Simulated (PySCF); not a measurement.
# C₄H₅BS: core binding energies at several levels of theory, part 2 of 4

PySCF 2.14.0. Atoms count from 0.

**5. X-ray photoelectron lines: PBE0, X2C**

The job: settings as JSON, then the geometry in Å.

```
{"job": {"kind": "xps", "xc": "PBE0"}, "charge": 0, "multiplicity": 1}
B      1.954045    -0.283943     0.332028
C      0.445218    -0.156981     0.107726
C     -0.572909    -1.083640     0.525354
C     -1.836229    -0.694645     0.187741
S     -1.824888     0.814909    -0.650285
C     -0.128568     0.923703    -0.548320
H      2.412587    -1.239355     0.915850
H      2.699014     0.576680    -0.078268
H     -0.354347    -2.009241     1.060431
H     -2.780240    -1.202797     0.381281
H      0.392784     1.780484    -0.976150
```

With the program's defaults for keys left out, this is: delta-SCF UKS PBE0, pcX-2 on the ionised atom, pcseg-1 elsewhere, spin-free X2C.

Standard output:

```text
ground state, core basis on atom 0 (B), 144 functions
  cycle   1  E = -579.05010218  |g| = 3.01e-01
  cycle   2  E = -579.01160501  |g| = 4.70e-01
  cycle   3  E = -579.07789374  |g| = 6.40e-02
  cycle   4  E = -579.07897033  |g| = 2.44e-02
  cycle   5  E = -579.07910938  |g| = 8.52e-03
  cycle   6  E = -579.07912923  |g| = 1.41e-03
  cycle   7  E = -579.07913026  |g| = 3.94e-04
  E(ground) = -579.07897023 Eh
hole in B 1s of atom 0
  cycle   1  E = -571.48471994  |g| = 1.16e+00
  cycle   2  E = -570.03188596  |g| = 1.76e+00
  cycle   3  E = -571.68465474  |g| = 5.78e-01
  cycle   4  E = -571.89778759  |g| = 1.91e-01
  cycle   5  E = -571.91242079  |g| = 1.12e-01
  cycle   6  E = -571.91865655  |g| = 3.58e-02
  cycle   7  E = -571.91963454  |g| = 1.86e-02
  cycle   8  E = -571.92008741  |g| = 1.30e-02
  cycle   9  E = -571.92058305  |g| = 8.24e-03
  cycle  10  E = -571.92100319  |g| = 5.93e-03
  cycle  11  E = -571.92119291  |g| = 4.15e-03
  cycle  12  E = -571.92120756  |g| = 1.69e-03
  cycle  13  E = -571.92121205  |g| = 1.28e-03
  cycle  14  E = -571.92121636  |g| = 6.64e-04
  cycle  15  E = -571.92122051  |g| = 3.36e-04
  E(ion) = -571.92107879 Eh   <S^2> = 0.9928   hole on atom = 1.000   binding energy = 194.776 eV
ground state, core basis on atom 1 (C), 144 functions
  cycle   1  E = -579.08915490  |g| = 5.95e-02
  cycle   2  E = -579.08906105  |g| = 2.59e-02
  cycle   3  E = -579.08899028  |g| = 2.99e-02
  cycle   4  E = -579.08923898  |g| = 4.19e-03
  cycle   5  E = -579.08924349  |g| = 4.63e-04
  E(ground) = -579.08907823 Eh
hole in C 1s of atom 1
  cycle   1  E = -567.86655817  |g| = 1.53e+00
  cycle   2  E = -567.03029654  |g| = 1.91e+00
  cycle   3  E = -568.32664561  |g| = 4.54e-01
  cycle   4  E = -568.37733091  |g| = 3.34e-01
  cycle   5  E = -568.44143342  |g| = 6.74e-02
  cycle   6  E = -568.44322400  |g| = 2.66e-02
  cycle   7  E = -568.44362718  |g| = 6.09e-03
  cycle   8  E = -568.44365065  |g| = 2.44e-03
  cycle   9  E = -568.44365750  |g| = 1.10e-03
  cycle  10  E = -568.44366097  |g| = 7.77e-04
  cycle  11  E = -568.44366157  |g| = 2.69e-04
  E(ion) = -568.44350721 Eh   <S^2> = 0.7676   hole on atom = 1.000   binding energy = 289.681 eV
ground state, core basis on atom 2 (C), 144 functions
  cycle   1  E = -579.08933724  |g| = 6.08e-02
  cycle   2  E = -579.08926098  |g| = 2.60e-02
  cycle   3  E = -579.08926792  |g| = 2.50e-02
  cycle   4  E = -579.08942594  |g| = 4.89e-03
  cycle   5  E = -579.08943220  |g| = 3.41e-04
  E(ground) = -579.08925931 Eh
hole in C 1s of atom 2
  cycle   1  E = -567.85047496  |g| = 1.52e+00
  cycle   2  E = -567.05164290  |g| = 1.88e+00
  cycle   3  E = -568.32196870  |g| = 4.33e-01
  cycle   4  E = -568.37146070  |g| = 3.07e-01
  cycle   5  E = -568.42673430  |g| = 6.26e-02
  cycle   6  E = -568.42834136  |g| = 2.19e-02
  cycle   7  E = -568.42861892  |g| = 7.56e-03
  cycle   8  E = -568.42865888  |g| = 2.84e-03
  cycle   9  E = -568.42866941  |g| = 1.56e-03
  cycle  10  E = -568.42867620  |g| = 1.05e-03
  cycle  11  E = -568.42867745  |g| = 3.20e-04
  E(ion) = -568.42846829 Eh   <S^2> = 0.7722   hole on atom = 1.000   binding energy = 290.095 eV
ground state, core basis on atom 3 (C), 144 functions
  cycle   1  E = -579.08971784  |g| = 6.09e-02
  cycle   2  E = -579.08952345  |g| = 3.45e-02
  cycle   3  E = -579.08952341  |g| = 3.39e-02
  cycle   4  E = -579.08982771  |g| = 4.17e-03
  cycle   5  E = -579.08983130  |g| = 4.29e-04
  E(ground) = -579.08973856 Eh
hole in C 1s of atom 3
  cycle   1  E = -567.82777096  |g| = 1.53e+00
  cycle   2  E = -566.89413022  |g| = 1.98e+00
  cycle   3  E = -568.30775264  |g| = 4.46e-01
  cycle   4  E = -568.35904613  |g| = 3.09e-01
  cycle   5  E = -568.41324927  |g| = 6.53e-02
  cycle   6  E = -568.41524659  |g| = 1.20e-02
  cycle   7  E = -568.41532717  |g| = 5.93e-03
  cycle   8  E = -568.41535433  |g| = 2.30e-03
  cycle   9  E = -568.41536344  |g| = 1.38e-03
  cycle  10  E = -568.41536755  |g| = 8.62e-04
  cycle  11  E = -568.41536832  |g| = 4.17e-04
  E(ion) = -568.41525151 Eh   <S^2> = 0.7743   hole on atom = 1.000   binding energy = 290.468 eV
ground state, core basis on atom 4 (S), 155 functions
  cycle   1  E = -579.22609275  |g| = 2.78e-01
  cycle   2  E = -579.22597480  |g| = 4.79e-02
  cycle   3  E = -579.22536003  |g| = 6.23e-02
  cycle   4  E = -579.22636352  |g| = 1.23e-02
  cycle   5  E = -579.22640141  |g| = 2.36e-03
  cycle   6  E = -579.22640287  |g| = 5.08e-04
  cycle   7  E = -579.22640176  |g| = 1.25e-04
  E(ground) = -579.22651039 Eh
hole in S 1s of atom 4
  cycle   1  E = -487.04587076  |g| = 5.13e+00
  cycle   2  E = -485.94040545  |g| = 2.65e+00
  cycle   3  E = -482.86520889  |g| = 2.50e+00
  cycle   4  E = -488.13613525  |g| = 4.23e-01
  cycle   5  E = -488.20506445  |g| = 3.10e-01
  cycle   6  E = -488.25178776  |g| = 7.33e-02
  cycle   7  E = -488.25382680  |g| = 4.12e-02
  cycle   8  E = -488.25465476  |g| = 1.31e-02
  cycle   9  E = -488.25473992  |g| = 3.58e-03
  cycle  10  E = -488.25474748  |g| = 1.23e-03
  cycle  11  E = -488.25474844  |g| = 2.89e-04
  E(ion) = -488.25479558 Eh   <S^2> = 0.7516   hole on atom = 1.000   binding energy = 2475.466 eV
hole in S 2p of atom 4
  cycle   1  E = -572.53186053  |g| = 1.52e+00
  cycle   2  E = -571.65632353  |g| = 1.73e+00
  cycle   3  E = -572.67848442  |g| = 6.54e-01
  cycle   4  E = -572.92768009  |g| = 2.68e-01
  cycle   5  E = -572.96151394  |g| = 9.81e-02
  cycle   6  E = -572.96631980  |g| = 1.59e-02
  cycle   7  E = -572.96644200  |g| = 8.01e-03
  cycle   8  E = -572.96647217  |g| = 3.10e-03
  cycle   9  E = -572.96647699  |g| = 1.41e-03
  cycle  10  E = -572.96647788  |g| = 2.15e-04
  E(ion) = -572.96654510 Eh   <S^2> = 0.7531   hole on atom = 1.001   binding energy = 170.342 eV
  2p3/2 = 169.861 eV   2p1/2 = 171.080 eV
ground state, core basis on atom 5 (C), 144 functions
  cycle   1  E = -579.08937128  |g| = 5.98e-02
  cycle   2  E = -579.08918485  |g| = 3.27e-02
  cycle   3  E = -579.08911814  |g| = 3.60e-02
  cycle   4  E = -579.08947839  |g| = 2.92e-03
  cycle   5  E = -579.08947916  |g| = 4.54e-04
  E(ground) = -579.08934499 Eh
hole in C 1s of atom 5
  cycle   1  E = -567.81619103  |g| = 1.53e+00
  cycle   2  E = -566.78743446  |g| = 2.04e+00
  cycle   3  E = -568.29486097  |g| = 4.62e-01
  cycle   4  E = -568.34072078  |g| = 3.46e-01
  cycle   5  E = -568.40921274  |g| = 6.94e-02
  cycle   6  E = -568.41136252  |g| = 1.64e-02
  cycle   7  E = -568.41147792  |g| = 1.05e-02
  cycle   8  E = -568.41155420  |g| = 2.87e-03
  cycle   9  E = -568.41156730  |g| = 1.69e-03
  cycle  10  E = -568.41157734  |g| = 8.88e-04
  cycle  11  E = -568.41157876  |g| = 4.71e-04
  E(ion) = -568.41148712 Eh   <S^2> = 0.7794   hole on atom = 1.000   binding energy = 290.559 eV
```

Wall time 93 s (1 thread of Arm Neoverse N1, shared host); peak memory 0.65 GiB.

The holes in one table. −ε is the ground-state orbital energy:

| hole | stands for | environment | ΔSCF (eV; 2p as the shell's mean) | −ε (eV) | ⟨S²⟩ |
| --- | --- | --- | --- | --- | --- |
| B1s on B0 | B0 | boron bonded to C, 2 H | 194.78 (doubtful) | 184.6 | 0.993 |
| C1s on C1 | C1 | substituted aromatic carbon | 289.68 | 278.4 | 0.768 |
| C1s on C2 | C2 | aromatic CH | 290.09 | 278.8 | 0.772 |
| C1s on C3 | C3 | aromatic CH next to the ring sulfur | 290.47 | 279.5 | 0.774 |
| S1s on S4 | S4 | aromatic ring sulfur | 2475.47 | 2431.0 | 0.752 |
| S2p on S4 | S4 | aromatic ring sulfur | 170.27 | 162.7 | 0.753 |
| C1s on C5 | C5 | aromatic CH next to the ring sulfur | 290.56 | 279.8 | 0.779 |

Doubtful: the ion did not converge, its hole moved, or its ⟨S²⟩ is well above 0.75.

With the spin-orbit splitting: S4 2p3/2 169.86, 2p1/2 171.08 eV. The table gives each 2p level as the mean over the whole 2p shell (two parts 2p3/2, one part 2p1/2), which differs a little from the single hole in the log.

**6. Core holes by ΔSCF: PBE, X2C**

Settings changed since step 5:

```diff
@@ -1,2 +1,2 @@
-{"job": {"kind": "xps", "xc": "PBE0"}, "charge": 0, "multiplicity": 1}
+{"job": {"kind": "xps", "xc": "PBE"}, "charge": 0, "multiplicity": 1}
 B      1.954045    -0.283943     0.332028
```

With the program's defaults for keys left out, this is: delta-SCF UKS PBE, pcX-2 on the ionised atom, pcseg-1 elsewhere, spin-free X2C.

Standard output:

```text
ground state, core basis on atom 0 (B), 144 functions
  cycle   1  E = -578.96832316  |g| = 4.51e-01
  cycle   2  E = -578.72416421  |g| = 9.77e-01
  cycle   3  E = -579.02271163  |g| = 1.81e-01
  cycle   4  E = -579.03175687  |g| = 6.84e-02
  cycle   5  E = -579.03282702  |g| = 2.72e-02
  cycle   6  E = -579.03302923  |g| = 8.18e-03
  cycle   7  E = -579.03304000  |g| = 4.71e-03
  cycle   8  E = -579.03304721  |g| = 5.54e-04
  cycle   9  E = -579.03304584  |g| = 1.79e-04
  E(ground) = -579.03284640 Eh
hole in B 1s of atom 0
  cycle   1  E = -571.45203633  |g| = 1.17e+00
  cycle   2  E = -569.42399640  |g| = 2.07e+00
  cycle   3  E = -571.60618037  |g| = 6.40e-01
  cycle   4  E = -571.75181767  |g| = 4.55e-01
  cycle   5  E = -571.86325245  |g| = 2.24e-01
  cycle   6  E = -571.89077434  |g| = 6.15e-02
  cycle   7  E = -571.89239559  |g| = 3.32e-02
  cycle   8  E = -571.89299287  |g| = 1.37e-02
  cycle   9  E = -571.89307718  |g| = 1.07e-02
  cycle  10  E = -571.89317006  |g| = 4.28e-03
  cycle  11  E = -571.89320323  |g| = 1.58e-03
  cycle  12  E = -571.89320535  |g| = 1.29e-03
  cycle  13  E = -571.89320741  |g| = 4.91e-04
  E(ion) = -571.89302918 Eh   <S^2> = 0.8938   hole on atom = 1.000   binding energy = 194.284 eV
ground state, core basis on atom 1 (C), 144 functions
  cycle   1  E = -579.04206482  |g| = 7.41e-02
  cycle   2  E = -579.04159603  |g| = 4.59e-02
  cycle   3  E = -579.04093372  |g| = 6.48e-02
  cycle   4  E = -579.04214673  |g| = 1.27e-02
  cycle   5  E = -579.04219045  |g| = 1.77e-03
  cycle   6  E = -579.04219269  |g| = 7.31e-04
  cycle   7  E = -579.04219256  |g| = 2.57e-04
  E(ground) = -579.04198858 Eh
hole in C 1s of atom 1
  cycle   1  E = -567.83200286  |g| = 1.54e+00
  cycle   2  E = -566.09433048  |g| = 2.40e+00
  cycle   3  E = -568.11216411  |g| = 6.92e-01
  cycle   4  E = -568.12739943  |g| = 6.80e-01
  cycle   5  E = -568.39935113  |g| = 1.42e-01
  cycle   6  E = -568.40171359  |g| = 1.19e-01
  cycle   7  E = -568.40996787  |g| = 1.80e-02
  cycle   8  E = -568.41010069  |g| = 6.69e-03
  cycle   9  E = -568.41012764  |g| = 1.81e-03
  cycle  10  E = -568.41013026  |g| = 7.54e-04
  cycle  11  E = -568.41012964  |g| = 2.25e-04
  E(ion) = -568.40993586 Eh   <S^2> = 0.7631   hole on atom = 1.000   binding energy = 289.313 eV
ground state, core basis on atom 2 (C), 144 functions
  cycle   1  E = -579.04225363  |g| = 7.56e-02
  cycle   2  E = -579.04186988  |g| = 4.45e-02
  cycle   3  E = -579.04159282  |g| = 5.35e-02
  cycle   4  E = -579.04232557  |g| = 1.44e-02
  cycle   5  E = -579.04238308  |g| = 1.30e-03
  cycle   6  E = -579.04238512  |g| = 4.39e-04
  E(ground) = -579.04218022 Eh
hole in C 1s of atom 2
  cycle   1  E = -567.81746351  |g| = 1.53e+00
  cycle   2  E = -566.14839455  |g| = 2.37e+00
  cycle   3  E = -568.11781896  |g| = 6.68e-01
  cycle   4  E = -568.13954163  |g| = 6.43e-01
  cycle   5  E = -568.38831632  |g| = 1.23e-01
  cycle   6  E = -568.38933932  |g| = 1.07e-01
  cycle   7  E = -568.39609572  |g| = 2.36e-02
  cycle   8  E = -568.39637213  |g| = 8.48e-03
  cycle   9  E = -568.39641318  |g| = 1.96e-03
  cycle  10  E = -568.39641392  |g| = 7.27e-04
  cycle  11  E = -568.39641428  |g| = 2.70e-04
  E(ion) = -568.39616182 Eh   <S^2> = 0.7655   hole on atom = 1.000   binding energy = 289.693 eV
ground state, core basis on atom 3 (C), 144 functions
  cycle   1  E = -579.04236904  |g| = 7.60e-02
  cycle   2  E = -579.04142542  |g| = 6.43e-02
  cycle   3  E = -579.04113186  |g| = 7.07e-02
  cycle   4  E = -579.04249253  |g| = 1.32e-02
  cycle   5  E = -579.04254346  |g| = 1.42e-03
  cycle   6  E = -579.04254448  |g| = 7.81e-04
  cycle   7  E = -579.04254332  |g| = 1.85e-04
  E(ground) = -579.04243655 Eh
hole in C 1s of atom 3
  cycle   1  E = -567.79473609  |g| = 1.54e+00
  cycle   2  E = -564.89446180  |g| = 2.77e+00
  cycle   3  E = -567.80881293  |g| = 8.87e-01
  cycle   4  E = -568.06452031  |g| = 6.96e-01
  cycle   5  E = -568.36426775  |g| = 1.73e-01
  cycle   6  E = -568.37597842  |g| = 1.06e-01
  cycle   7  E = -568.38126262  |g| = 4.27e-02
  cycle   8  E = -568.38215051  |g| = 8.86e-03
  cycle   9  E = -568.38218597  |g| = 3.42e-03
  cycle  10  E = -568.38219061  |g| = 1.50e-03
  cycle  11  E = -568.38219238  |g| = 4.61e-04
  E(ion) = -568.38205563 Eh   <S^2> = 0.7669   hole on atom = 1.000   binding energy = 290.084 eV
ground state, core basis on atom 4 (S), 155 functions
  cycle   1  E = -579.18024194  |g| = 3.55e-01
  cycle   2  E = -579.17953465  |g| = 7.60e-02
  cycle   3  E = -579.17452521  |g| = 1.46e-01
  cycle   4  E = -579.18040562  |g| = 3.22e-02
  cycle   5  E = -579.18067424  |g| = 7.74e-03
  cycle   6  E = -579.18069145  |g| = 2.65e-03
  cycle   7  E = -579.18069454  |g| = 8.36e-04
  cycle   8  E = -579.18069310  |g| = 2.73e-04
  E(ground) = -579.18082042 Eh
hole in S 1s of atom 4
  cycle   1  E = -487.04140879  |g| = 5.18e+00
  cycle   2  E = -483.65851307  |g| = 3.37e+00
  cycle   3  E = -467.41159537  |g| = 4.24e+00
  cycle   4  E = -488.16286527  |g| = 4.21e-01
  cycle   5  E = -488.08238175  |g| = 5.83e-01
  cycle   6  E = -488.25170605  |g| = 1.09e-01
  cycle   7  E = -488.25555772  |g| = 7.60e-02
  cycle   8  E = -488.25861599  |g| = 1.92e-02
  cycle   9  E = -488.25882900  |g| = 5.71e-03
  cycle  10  E = -488.25884141  |g| = 2.46e-03
  cycle  11  E = -488.25884505  |g| = 5.90e-04
  cycle  12  E = -488.25884515  |g| = 1.86e-04
  E(ion) = -488.25889528 Eh   <S^2> = 0.7512   hole on atom = 1.000   binding energy = 2474.112 eV
hole in S 2p of atom 4
  cycle   1  E = -572.49735581  |g| = 1.53e+00
  cycle   2  E = -569.26942856  |g| = 2.47e+00
  cycle   3  E = -571.45998662  |g| = 1.33e+00
  cycle   4  E = -572.88614484  |g| = 3.00e-01
  cycle   5  E = -572.87813193  |g| = 3.21e-01
  cycle   6  E = -572.92190795  |g| = 1.47e-01
  cycle   7  E = -572.93364531  |g| = 4.03e-02
  cycle   8  E = -572.93451324  |g| = 7.87e-03
  cycle   9  E = -572.93454378  |g| = 3.58e-03
  cycle  10  E = -572.93455159  |g| = 8.93e-04
  cycle  11  E = -572.93455056  |g| = 1.64e-04
  E(ion) = -572.93462760 Eh   <S^2> = 0.7518   hole on atom = 1.001   binding energy = 169.968 eV
  2p3/2 = 169.467 eV   2p1/2 = 170.698 eV
ground state, core basis on atom 5 (C), 144 functions
  cycle   1  E = -579.04216235  |g| = 7.42e-02
  cycle   2  E = -579.04131167  |g| = 5.91e-02
  cycle   3  E = -579.04055074  |g| = 7.78e-02
  cycle   4  E = -579.04229102  |g| = 5.51e-03
  cycle   5  E = -579.04229955  |g| = 1.46e-03
  cycle   6  E = -579.04229985  |g| = 3.04e-04
  E(ground) = -579.04213873 Eh
hole in C 1s of atom 5
  cycle   1  E = -567.78584350  |g| = 1.54e+00
  cycle   2  E = -565.82003519  |g| = 2.51e+00
  cycle   3  E = -568.12509870  |g| = 6.68e-01
  cycle   4  E = -568.06727999  |g| = 7.02e-01
  cycle   5  E = -568.37129391  |g| = 1.29e-01
  cycle   6  E = -568.37852132  |g| = 5.33e-02
  cycle   7  E = -568.37927009  |g| = 3.61e-02
  cycle   8  E = -568.38003450  |g| = 7.87e-03
  cycle   9  E = -568.38007688  |g| = 2.12e-03
  cycle  10  E = -568.38007933  |g| = 8.28e-04
  cycle  11  E = -568.38008117  |g| = 3.07e-04
  E(ion) = -568.37996820 Eh   <S^2> = 0.7695   hole on atom = 1.000   binding energy = 290.132 eV
```

Run time: 48 s. Hardware: 1 thread of Arm Neoverse N1, shared host; peak memory 0.56 GiB.

The holes in one table. −ε is the ground-state orbital energy:

```csv
hole,stands for,environment,ΔSCF (eV; 2p as the shell's mean),−ε (eV),⟨S²⟩
B1s on B0,B0,"boron bonded to C, 2 H",194.28 (doubtful),176.9,0.894
C1s on C1,C1,substituted aromatic carbon,289.31,269.2,0.763
C1s on C2,C2,aromatic CH,289.69,269.6,0.766
C1s on C3,C3,aromatic CH next to the ring sulfur,290.08,270.2,0.767
S1s on S4,S4,aromatic ring sulfur,2474.11,2404.2,0.751
S2p on S4,S4,aromatic ring sulfur,169.88,156.0,0.752
C1s on C5,C5,aromatic CH next to the ring sulfur,290.13,270.4,0.769
```

Doubtful: the ion did not converge, its hole moved, or its ⟨S²⟩ is well above 0.75.

With the spin-orbit splitting: S4 2p3/2 169.47, 2p1/2 170.70 eV. The table gives each 2p level as the mean over the whole 2p shell (two parts 2p3/2, one part 2p1/2), which differs a little from the single hole in the log.

[end of part 2 of 4]
